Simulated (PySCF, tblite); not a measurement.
# C6H10AlNSi: geometry, infrared bands and NMR shifts

Wanted: the infrared bands and NMR shifts of C6H10AlNSi (`CC#[C][AlH][C]#CCN[SiH3]`), by calculation.

Computed with tblite 0.8.0 and PySCF 2.14.0, with density-fitted response routines of our own, on a single molecule in the gas phase. Atoms count from 0, in the outputs and in this text.

## 1. Starting geometry

19 atoms, charge 0, multiplicity 1; geometry from: force field or distance geometry start.

Bonds of the start (Å): C0–C1 1.45, C1–C2 1.21, C2–Al3 1.96, Al3–C4 1.94, C4–C5 1.21, C5–C6 1.48, C6–N7 1.44, N7–Si8 1.77, C0–H9 1.10, C0–H10 1.10, C0–H11 1.13, Al3–H12 1.63, C6–H13 1.11, C6–H14 1.11, N7–H15 1.05, Si8–H16 1.47, Si8–H17 1.49, Si8–H18 1.45.

## 2. Optimising the geometry with GFN2-xTB

The job: settings as JSON, then the geometry in Å.

```
{"job": {"kind": "relax", "xc": "GFN2-xTB", "basis": "xTB"}, "charge": 0, "multiplicity": 1}
C      5.584400     0.503200    -0.747700
C      4.399000    -0.052900    -0.127700
C      3.430900    -0.540000     0.406700
Al     1.818600    -1.306800     1.212100
C      0.134800    -0.482300     0.698200
C     -0.916300     0.029700     0.373400
C     -2.206400     0.638300    -0.013800
N     -3.248900    -0.279900     0.363300
Si    -4.886100     0.257100    -0.021600
H      6.318500    -0.303800    -0.852100
H      6.004500     1.364600    -0.208400
H      5.341300     0.833000    -1.797300
H      1.827700    -2.889300     1.589800
H     -2.115900     0.809900    -1.101700
H     -2.288900     1.640200     0.464300
H     -3.052500    -1.260900     0.041300
H     -5.478300    -0.688800    -0.979400
H     -5.675600     0.127200     1.234400
H     -5.000500     1.610700    -0.541200
```

Run with:

```
> OMP_NUM_THREADS=1 python probes_run.py task.json out
```

This one command runs all jobs of the session in turn.

Output:

```text
step      E/eV     max force
  0    -640.29693    1.744
  1    -640.45228    1.935
  2    -640.53026    2.183
  3    -640.64319    0.829
  4    -640.70978    0.713
  5    -640.72945    0.883
  6    -640.73550    1.090
  7    -640.74614    0.235
  8    -640.75160    0.281
  9    -640.75793    0.267
 10    -640.76191    0.174
 11    -640.76599    0.125
 12    -640.77046    0.253
 13    -640.77508    0.259
 14    -640.77840    0.164
 15    -640.78040    0.112
 16    -640.78176    0.109
 17    -640.78285    0.122
 18    -640.78379    0.084
 19    -640.78469    0.064
 20    -640.78558    0.075
 21    -640.78640    0.089
 22    -640.78697    0.060
 23    -640.78732    0.042
 24    -640.78763    0.041
 25    -640.78806    0.062
 26    -640.78866    0.083
 27    -640.78935    0.085
 28    -640.78993    0.048
 29    -640.79035    0.043
 30    -640.79077    0.071
 31    -640.79136    0.109
 32    -640.79209    0.112
 33    -640.79275    0.072
 34    -640.79324    0.048
 35    -640.79374    0.076
 36    -640.79439    0.117
 37    -640.79524    0.127
 38    -640.79613    0.087
 39    -640.79681    0.053
 40    -640.79725    0.041
 41    -640.79768    0.070
 42    -640.79829    0.080
 43    -640.79900    0.058
 44    -640.79961    0.053
 45    -640.80009    0.052
 46    -640.80054    0.066
 47    -640.80106    0.068
 48    -640.80157    0.049
 49    -640.80197    0.045
 50    -640.80227    0.041
 51    -640.80255    0.045
 52    -640.80291    0.052
 53    -640.80331    0.049
 54    -640.80367    0.048
 55    -640.80394    0.039
 56    -640.80423    0.041
 57    -640.80470    0.056
 58    -640.80532    0.059
 59    -640.80594    0.054
 60    -640.80636    0.080
 61    -640.80661    0.111
 62    -640.80710    0.064
 63    -640.80801    0.088
 64    -640.80920    0.122
 65    -640.81102    0.151
 66    -640.81360    0.161
 67    -640.81695    0.182
 68    -640.81733    0.314
 69    -640.82392    0.275
 70    -640.82489    0.463
 71    -640.82898    0.116
 72    -640.83134    0.145
 73    -640.83353    0.174
 74    -640.83458    0.074
 75    -640.83535    0.066
 76    -640.83639    0.084
 77    -640.83755    0.071
 78    -640.83881    0.086
 79    -640.84002    0.095
 80    -640.84104    0.084
 81    -640.84207    0.067
 82    -640.84316    0.083
 83    -640.84413    0.063
 84    -640.84474    0.070
 85    -640.84540    0.069
 86    -640.84617    0.077
 87    -640.84726    0.093
 88    -640.84866    0.112
 89    -640.85043    0.155
 90    -640.85182    0.127
 91    -640.85386    0.129
 92    -640.85537    0.125
 93    -640.85696    0.142
 94    -640.85841    0.100
 95    -640.85994    0.164
 96    -640.86142    0.081
 97    -640.86257    0.086
 98    -640.86324    0.068
 99    -640.86384    0.092
100    -640.86448    0.080
101    -640.86516    0.101
102    -640.86588    0.073
103    -640.86657    0.063
104    -640.86730    0.131
105    -640.86818    0.123
106    -640.86948    0.104
107    -640.87132    0.096
108    -640.87253    0.098
109    -640.87365    0.160
110    -640.87511    0.094
111    -640.87757    0.089
112    -640.87915    0.250
113    -640.88053    0.099
114    -640.88172    0.132
115    -640.88249    0.174
116    -640.88356    0.142
117    -640.88465    0.086
118    -640.88578    0.074
119    -640.88659    0.092
120    -640.88734    0.089
121    -640.88806    0.069
122    -640.88895    0.074
123    -640.88982    0.080
124    -640.89046    0.065
125    -640.89086    0.047
126    -640.89120    0.043
127    -640.89155    0.046
128    -640.89190    0.052
129    -640.89223    0.041
130    -640.89256    0.040
131    -640.89299    0.052
132    -640.89352    0.069
133    -640.89412    0.064
134    -640.89477    0.074
135    -640.89553    0.079
136    -640.89638    0.087
137    -640.89722    0.095
138    -640.89783    0.065
139    -640.89834    0.056
140    -640.89884    0.054
141    -640.89953    0.076
142    -640.90037    0.076
143    -640.90152    0.079
144    -640.90305    0.100
145    -640.90484    0.110
146    -640.90590    0.148
147    -640.90700    0.091
148    -640.90783    0.064
149    -640.90866    0.108
150    -640.90917    0.044
151    -640.90973    0.051
152    -640.91030    0.060
153    -640.91092    0.095
154    -640.91184    0.072
155    -640.91308    0.105
156    -640.91423    0.084
157    -640.91570    0.082
158    -640.91682    0.082
159    -640.91851    0.100
160    -640.91988    0.131
161    -640.92136    0.106
162    -640.92236    0.101
163    -640.92357    0.079
164    -640.92504    0.122
165    -640.92667    0.082
166    -640.92800    0.115
167    -640.92748    0.144
168    -640.92929    0.086
169    -640.92967    0.047
170    -640.93002    0.030
171    -640.93030    0.046
172    -640.93052    0.059
173    -640.93098    0.053
174    -640.93149    0.046
175    -640.93210    0.046
176    -640.93265    0.049
177    -640.93332    0.064
178    -640.93409    0.072
179    -640.93490    0.052
180    -640.93544    0.049
181    -640.93583    0.045
182    -640.93608    0.038
183    -640.93631    0.029
184    -640.93650    0.029
185    -640.93670    0.040
186    -640.93692    0.038
187    -640.93711    0.047
188    -640.93725    0.030
189    -640.93732    0.016
190    -640.93735    0.019
191    -640.93737    0.017
192    -640.93738    0.010
193    -640.93739    0.007
```

The steps of the relaxation: (not every step is listed)

```tsv
step	energy from step 0 (eV)	largest force (eV/Å)
0	0.0000	1.7441
1	-0.1553	1.9348
2	-0.2333	2.1831
3	-0.3463	0.8294
4	-0.4129	0.7130
5	-0.4325	0.8834
6	-0.4386	1.0900
7	-0.4492	0.2355
8	-0.4547	0.2813
26	-0.4917	0.0830
44	-0.5027	0.0532
62	-0.5102	0.0643
80	-0.5441	0.0841
98	-0.5663	0.0682
116	-0.5866	0.1416
134	-0.5978	0.0742
152	-0.6134	0.0604
170	-0.6331	0.0305
188	-0.6403	0.0299
189	-0.6404	0.0164
190	-0.6404	0.0193
191	-0.6404	0.0166
192	-0.6404	0.0100
193	-0.6405	0.0071
```

Close pairs (by a distance rule), those that changed most:

```tsv
bond	before (Å)	after (Å)	change (Å)
Al3–H12	1.627	1.545	-0.082
N7–Si8	1.765	1.722	-0.043
N7–H15	1.051	1.010	-0.041
C0–H11	1.127	1.090	-0.036
C5–C6	1.478	1.456	-0.022
C2–Al3	1.959	1.937	-0.021
Si8–H17	1.489	1.469	-0.020
C6–H14	1.113	1.095	-0.018
```

The final coordinates are the input of the step that follows.

## 3. Vibrational analysis with GFN2-xTB

The job: settings as JSON, then the geometry in Å.

```
{"job": {"kind": "ir", "xc": "GFN2-xTB", "basis": "xTB"}, "charge": 0, "multiplicity": 1}
C      5.711025     0.148916    -0.460677
C      4.372380    -0.164421    -0.009312
C      3.246932    -0.429116     0.369932
Al     1.441397    -0.822611     0.952242
C     -0.189512    -0.044186     0.238409
C     -1.190619     0.467664    -0.227464
C     -2.432905     0.985962    -0.781521
N     -3.507148     0.012566    -0.758989
Si    -4.440452    -0.295003     0.655603
H      6.339690    -0.740811    -0.416092
H      6.148194     0.922108     0.171753
H      5.682388     0.509459    -1.489395
H      1.268620    -1.856287     2.087370
H     -2.254910     1.310731    -1.816560
H     -2.751754     1.856449    -0.199340
H     -3.292444    -0.776787    -1.351413
H     -5.463295    -1.228198     0.189793
H     -3.713659    -0.858363     1.801668
H     -4.983733     1.011178     1.036532
```

Output:

```text
mode    cm-1     km/mol
  1     -14.5      0.01
  2      -4.5      0.23
  3      21.8      0.23
  4      40.8      0.24
  5      78.0      0.25
  6      98.7      0.77
  7     102.8      1.26
  8     126.7      1.26
  9     173.6      4.99
 10     240.4     12.30
 11     268.6      9.49
 12     320.1      0.46
 13     321.3      0.17
 14     328.4      2.59
 15     404.1     38.82
 16     488.1     25.43
 17     523.6     82.00
 18     524.1     98.29
 19     556.2     16.59
 20     588.9    144.67
 21     612.9    100.67
 22     669.5    635.57
 23     750.0    205.09
 24     789.0     80.99
 25     818.0    163.99
 26     831.0    380.91
 27     956.9     12.87
 28    1011.0      7.11
 29    1011.9      7.49
 30    1018.6     17.79
 31    1060.2      9.44
 32    1135.5    120.73
 33    1157.4     14.29
 34    1289.2     10.85
 35    1363.2     72.19
 36    1381.7      2.20
 37    1438.6      1.55
 38    1449.2      6.56
 39    1449.6      6.57
 40    1784.7    312.99
 41    2198.5    320.82
 42    2218.2    303.65
 43    2234.1    224.71
 44    2244.4    227.20
 45    2278.2    343.68
 46    2876.9     46.11
 47    2938.5     31.53
 48    2997.0     20.35
 49    2997.7     19.63
 50    3005.4     27.46
 51    3435.2      3.87
```

The strongest bands and the atoms that carry them (share of the mass-weighted mode):

```tsv
cm⁻¹	km/mol	atoms
670	635.6	H12 60 %, Al3 25 %
831	380.9	H18 25 %, Si8 23 %, H17 23 %, H16 10 %
1785	313.0	H12 96 %
2198	320.8	H17 88 %
2218	303.6	C5 52 %, C4 43 %
2234	224.7	C1 53 %, C2 42 %
2244	227.2	H18 89 %
2278	343.7	H16 96 %
```

## 4. NMR shieldings: PBE0/pcSseg-1

Settings changed since step 3:

```diff
@@ -1,2 +1,2 @@
-{"job": {"kind": "ir", "xc": "GFN2-xTB", "basis": "xTB"}, "charge": 0, "multiplicity": 1}
+{"job": {"kind": "nmr", "xc": "PBE0", "basis": "pcSseg-1"}, "charge": 0, "multiplicity": 1}
 C      5.711025     0.148916    -0.460677
```

Method: GIAO PBE0/pcSseg-1 NMR shielding, non-relativistic, gas phase.

Output:

```text
coarse grid: 17032 points
cycle   1  E = -820.4414455566  dE =  8.267e-01  |g| = 6.048e-01  |ddm| = 4.401e+00
cycle   2  E = -820.4025783266  dE =  3.887e-02  |g| = 7.218e-01  |ddm| = 1.718e+00
cycle   3  E = -820.5254079082  dE = -1.228e-01  |g| = 2.015e-01  |ddm| = 8.390e-01
cycle   4  E = -820.5349838877  dE = -9.576e-03  |g| = 6.403e-02  |ddm| = 1.814e-01
cycle   5  E = -820.5359578340  dE = -9.739e-04  |g| = 2.085e-02  |ddm| = 6.956e-02
cycle   6  E = -820.5360502375  dE = -9.240e-05  |g| = 4.238e-03  |ddm| = 2.264e-02
cycle   7  E = -820.5360542796  dE = -4.042e-06  |g| = 1.347e-03  |ddm| = 5.885e-03
final grid: 155776 points
cycle   8  E = -820.5881920679  dE = -2.719e-05  |g| = 7.186e-03  |ddm| = 5.925e-02
cycle   9  E = -820.5881810141  dE =  1.105e-05  |g| = 9.834e-03  |ddm| = 1.771e-02
cycle  10  E = -820.5882035443  dE = -2.253e-05  |g| = 2.775e-03  |ddm| = 9.033e-03
cycle  11  E = -820.5882054932  dE = -1.949e-06  |g| = 3.825e-04  |ddm| = 2.347e-03
cycle  12  E = -820.5882055180  dE = -2.476e-08  |g| = 1.843e-04  |ddm| = 3.929e-04
cycle  13  E = -820.5882055249  dE = -6.930e-09  |g| = 6.539e-05  |ddm| = 1.701e-04
cycle  14  E = -820.5882055259  dE = -9.679e-10  |g| = 2.420e-05  |ddm| = 6.544e-05
converged SCF energy = -820.5882055259

GIAO shielding tensors (ppm)
atom      isotropic    diamagn.    paramagn.     s11        s22        s33       span
  0 C      180.351     251.603     -71.252    171.701    171.945    197.405     25.705
  1 C       69.059     276.485    -207.426    -32.008    -26.938    266.122    298.130
  2 C       92.150     253.638    -161.488      2.080     10.573    263.798    261.718
  3 Al     379.647     801.677    -422.030    330.312    393.755    414.874     84.562
  4 C       88.285     254.284    -165.999      5.000     14.885    244.970    239.970
  5 C       66.573     275.246    -208.673    -42.006    -30.517    272.242    314.247
  6 C      147.856     245.656     -97.800    126.121    146.886    170.561     44.441
  7 N      239.333     323.806     -84.473    200.945    237.963    279.091     78.146
  8 Si     403.457     879.141    -475.684    358.090    379.191    473.091    115.001
  9 H       29.596      24.219       5.377     24.650     27.847     36.292     11.641
 10 H       29.599      26.523       3.076     24.776     27.852     36.168     11.392
 11 H       29.594      30.661      -1.068     24.596     28.126     36.059     11.463
 12 H       27.192      31.240      -4.048     23.489     26.170     31.917      8.427
 13 H       27.624      29.387      -1.763     21.539     27.649     33.685     12.146
 14 H       28.256      30.668      -2.413     23.619     28.375     32.773      9.154
 15 H       31.633      33.660      -2.027     23.280     30.519     41.099     17.819
 16 H       27.162      27.412      -0.250     23.685     25.302     32.499      8.814
 17 H       26.778      29.516      -2.738     22.894     25.897     31.544      8.650
 18 H       27.244      28.100      -0.856     23.876     25.571     32.285      8.408
```

Run time: 40 s. Hardware: 1 thread of Intel Xeon 6975P-C, shared host; peak memory 0.93 GiB.

The references, computed at this level on geometries of the same kind, shield at (ppm): 1H TMS 31.72, 13C TMS 186.9, 29Si TMS 349.2, 15N NH3 267.7, 27Al AlH4- 490.0. Their shielding less the atom's gives the shift. The references are single molecules in the gas phase, so shifts against H2O, NH3, PH3, H3PO4 or CFCl3 are not on the usual liquid scales and can be off by tens of ppm. Shifts against hydride references such as AlH4− lie on their own scale. Atoms listed in one row are averaged.

```tsv
atoms	environment	σ (ppm)	δ (ppm)
C5	alkyne carbon	66.6	120.4
C1	alkyne carbon	69.1	117.9
C4	alkyne carbon	88.3	98.6
C2	alkyne carbon	92.2	94.8
C6	propargylic sp3 CH2 bonded to N	147.9	39.1
C0	propargylic methyl carbon	180.4	6.6
H16, H17, H18	hydrogen on a silicon bonded to N	27.06	4.66
H12	hydrogen on an aluminium bonded to 2 C	27.19	4.53
H13, H14	hydrogen on a propargylic sp3 CH2 bonded to N	27.94	3.78
H9, H10, H11	hydrogen on a propargylic methyl carbon	29.60	2.12
H15	hydrogen on a nitrogen bonded to C, Si	31.63	0.08
Al3	aluminium bonded to 2 C, H	379.6	110.3
N7	nitrogen bonded to C, Si, H	239.3	28.4
Si8	silicon bonded to N, 3 H	403.5	-54.3
```

The run also stored atomic charges by several schemes (e):

```tsv
atoms	Mulliken	IAO	Hirshfeld	ESP fit
C0	-0.17	-0.44	-0.09	-0.57
C1	0.01	0.02	-0.03	0.42
C2	-0.53	-0.43	-0.26	-0.90
Al3	0.68	0.88	0.55	1.33
C4	-0.53	-0.42	-0.25	-0.72
C5	0.11	-0.02	-0.04	0.16
C6	0.03	-0.16	-0.01	0.01
N7	-0.65	-0.67	-0.24	-0.76
Si8	0.62	0.75	0.35	0.52
```

Mayer bond orders: C0–C1 1.17, C1–C2 2.31, C2–Al3 1.06, Al3–C4 1.04, C4–C5 2.31, C5–C6 1.03, C6–N7 0.99, N7–Si8 0.99.

The fields below are evaluated on a grid from the run's orbitals.

Frontier orbitals at PBE0/pcSseg-1, with the share of their density that lies nearest to each atom:

```tsv
orbital	energy (eV)	lies on
HOMO	-7.01	N7 56 %; C4, C5 about 9 % each; H17 9 %
LUMO	-1.68	Al3 46 %; H12 12 %; 4 C atoms about 9 % each
```

ELF in a plane through or near 10 of the atoms.

Ten even steps from '0' (0.00) to '9' (1.00):
```
0000000000000000000000000000
0000000000000000000000000000
0000000000177200000000000000
0000000000899920000000000000
0000000000999930005850000000
0000000000799910009991000000
0000001333235400009993100000
0000104668375453107963630000
0006725742862976402372740000
0007857762816738604561520000
0003689386515663436851200000
0001574454102583838661000000
0001894011000354625561000000
0001894000000110794020000000
0000130000000000996000000000
0000000000000000895000000000
0000000000000000020000000000
0000000000000000000000000000
0000000000000000000000000000
0000000000000000000000000000
```
The map spans 17.9 Å across and 10.8 Å up, centred on the molecule. Atoms in the plane (x, y in Å): C0 (-5.7, -0.3), C1 (-4.4, 0.2), C2 (-3.2, 0.6), Al3 (-1.4, 1.3), C4 (0.2, 0.2), C5 (1.2, -0.5), C6 (2.4, -1.3), Si8 (4.5, 0.6), H12 (-1.2, 2.8), H13 (2.2, -2.3).

log10 of the density (e/Å³) in the same plane.

Ten even steps from ' ' (-4.0) to '@' (2.0):
```
                                                        
                    ........                            
                  ..::----::..                          
                ..::--====--::..    ..::::..            
              ..::::==****==--..  ..------::..          
            ::::----==****++--::..::======--::..        
      ....::----====++****++==--::--==**++==--::..      
    ..::----==++++**++@@##++++==----++****++==--::      
  ..::==++++++**####**##******++==--==++%%**++==::..    
  ..--++******@@####**++++**%%**++==++**%%**++--::      
  ..--++**@@******++++==++**####**++******++==--::      
  ..::==****++++++==----==++************++==--::..      
    ::--++**++------::::--====++**##**++==--::..        
    ..--====--::::....  ..::--==++**++==--::..          
      ..::--::..          ..::--++**==--::..            
        ......              ..::====--::..              
                              ..::::::..                
                                  ..                    
                                                        
                                                        
```
The map spans 17.9 Å across and 10.8 Å up, centred on the molecule. Atoms in the plane (x, y in Å): C0 (-5.7, -0.3), C1 (-4.4, 0.2), C2 (-3.2, 0.6), Al3 (-1.4, 1.3), C4 (0.2, 0.2), C5 (1.2, -0.5), C6 (2.4, -1.3), Si8 (4.5, 0.6), H12 (-1.2, 2.8), H13 (2.2, -2.3).

On the surface of density 0.002 e/bohr³ the electrostatic potential runs from -0.95 V near N7 to 2.62 V near Al3.

## 5. What came out

```
                                                              quantity                                    value
                             strongest single infrared mode (GFN2-xTB)                     670 cm⁻¹, 636 km/mol
                                          zero-point energy (GFN2-xTB)                            80.9 kcal/mol
                                13C shifts against TMS (PBE0/pcSseg-1)  120.4, 117.9, 98.6, 94.8, 39.1, 6.6 ppm
1H shifts against TMS (PBE0/pcSseg-1, means over atoms taken as alike)         4.66, 4.53, 3.78, 2.12, 0.08 ppm
                             27Al shifts against AlH4- (PBE0/pcSseg-1)                                110.3 ppm
                                15N shifts against NH3 (PBE0/pcSseg-1)                                 28.4 ppm
                               29Si shifts against TMS (PBE0/pcSseg-1)                                -54.3 ppm
                                 surface potential, least and greatest                       -0.95 V and 2.62 V
```

What this shows: Over 193 steps the energy fell by 0.640 eV; of the close pairs, Al3–H12 changed most, 1.627 to 1.545 Å. The lowest mode is slightly imaginary (14i cm⁻¹), a soft motion within the noise of the Hessian, so the minimum is not strictly shown. The strongest single mode, at 670 cm⁻¹, moves mainly H12. GFN2-xTB is a fitted tight-binding method: band positions and strengths are rough. Its intensities can rank the bands wrongly. At PBE0/pcSseg-1: The largest span, 314 ppm, is at C5, where the paramagnetic term is -209 ppm. At PBE0/pcSseg-1, counted by nearest atom on the grid, the HOMO lies on N7 56 %; C4, C5 about 9 % each, the LUMO on Al3 46 %; H12 12 %.
